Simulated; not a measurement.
# SrTlF3: one candidate of a structure search

The task: take a trial cell of SrTlF3 to zero force and stress.

Method: DFT PBE, scalar-relativistic, plane waves, PAW.

### 1 Starting point

Symmetry: P6/mmm, No. 191, hexagonal system. The conventional cell has a = 4.140 Å, b = 4.140 Å, c = 7.015 Å, α = 90.00°, β = 90.00°, γ = 120.00°. Sr (site symmetry 6/mmm) is surrounded by 6 F at 2.07 Å. Around Tl (site symmetry 6/mmm) lie 2 Sr at 3.51 Å. F (site symmetry mmm) has 2 Sr at 2.07 Å and 4 F at 2.07 Å as nearest neighbours.

Structure file:

```
Sr Tl F
1.0
     4.13997    0.00000    0.00000
    -2.06998    3.58531    0.00000
     0.00000    0.00000    7.01537
Sr Tl F
1 1 3
Direct
  0.00000 0.00000 0.00000
  0.00000 0.00000 0.50000
  0.50000 0.00000 0.00000
  0.00000 0.50000 0.00000
  0.50000 0.50000 0.00000
```

Recipe of the guess: random cell by space group and Wyckoff sites (P6/mmm, No. 191). The dimensions are guesses.

### 2 The guess as it stands, on a coarse mesh

input.yaml

```yaml
crystal:
  lattice:
    - [4.13996513, 0.0, 0.0]
    - [-2.06998257, 3.58531498, 0.0]
    - [0.0, 0.0, 7.01537]
  atoms:
    - { symbol: Sr, position: [0.0, 0.0, 0.0] }
    - { symbol: Tl, position: [0.0, 0.0, 0.5] }
    - { symbol: F, position: [0.5, 0.0, 0.0] }
    - { symbol: F, position: [0.0, 0.5, 0.0] }
    - { symbol: F, position: [0.5, 0.5, 0.0] }
basis:
  ecutwfc: 420
kpoints:
  mp_grid: { grid: [6, 6, 4] }
hamiltonian:
  xc: pbe
scf:
  occupations: { method: gaussian, width: 0.1 }
  lower_state_search: "off"
output:
  forces: true
  stress: true
  eigenvalues: true
```

On the command line:

```console
dft run input.yaml --threads 1 --pin off --max-ram 2560MiB --backend cpu --events-out ev --progress --plain --runs-dir out
```

Log, shortened:

```text
Warning: RAYON_NUM_THREADS=1 ignored (pool sized by the plan → 1); use --threads N
[...]
Pseudopotentials: kind: paw
Pseudopotential: Sr, paw, valence charge 10, recommended cutoff 420 eV (normal), Sr.paw
Pseudopotential: Tl, paw, valence charge 13, recommended cutoff 420 eV (normal), Tl.paw
Pseudopotential: F, paw, valence charge 7, recommended cutoff 420 eV (normal), F.paw
Functional definition: PBE
[...]
Crystal: 5 atoms, lattice volume = 104.130 Å³
Basis set: ecut = 420 eV, 2027 PW (Γ), exchange–correlation on 60×60×96 points (8 copies of the dense FFT grid, shifted against one another)
Bands: 27, of which v1, the nominal top of the filled ones, is band 22 counted from 1 (21 counted from 0)
Symmetry: 24 space group operations
[...]
SCF converged after 10 iterations
Free energy (F): -17409.827280 eV
[...]
E sigma→0 (E₀):  -17409.813740 eV
Entropy (-TS):   -0.027081 eV (-5.416 meV/atom)
Fermi energy:    5.411623 eV
[...]
--- Forces (eV/Å), atoms counted from 1 ---
  atom   1  Sr     0.00000000     0.00000000     0.00000000
  atom   2  Tl     0.00000000     0.00000000     0.00000000
  atom   3  F     -0.00000000    -0.00000000     0.00000000
  atom   4  F      0.00000000    -0.00000000     0.00000000
  atom   5  F      0.00000000    -0.00000000     0.00000000
[...]
--- Stress (GPa, compression-positive) ---
       46.569836      -0.000000      -0.000000
       -0.000000      46.569836      -0.000000
       -0.000000      -0.000000       2.464046
  P = ⅓ Tr σ = 31.8679 GPa (318.679 kbar)
--- Band table (eV; the first three rows and the last of 21) ---
[... band rows left out ...]
[...]
```

Wall time 2.1 s (1 thread of Intel Xeon 6975P-C (Granite Rapids), shared host); peak memory 0.43 GiB.

From the probe: pressure 31.9 GPa, largest force 0.00 eV/Å, gap on this mesh none (metal). A guess like this is first relaxed loosely on the coarse mesh.

(Continued in part 2 of 4.)
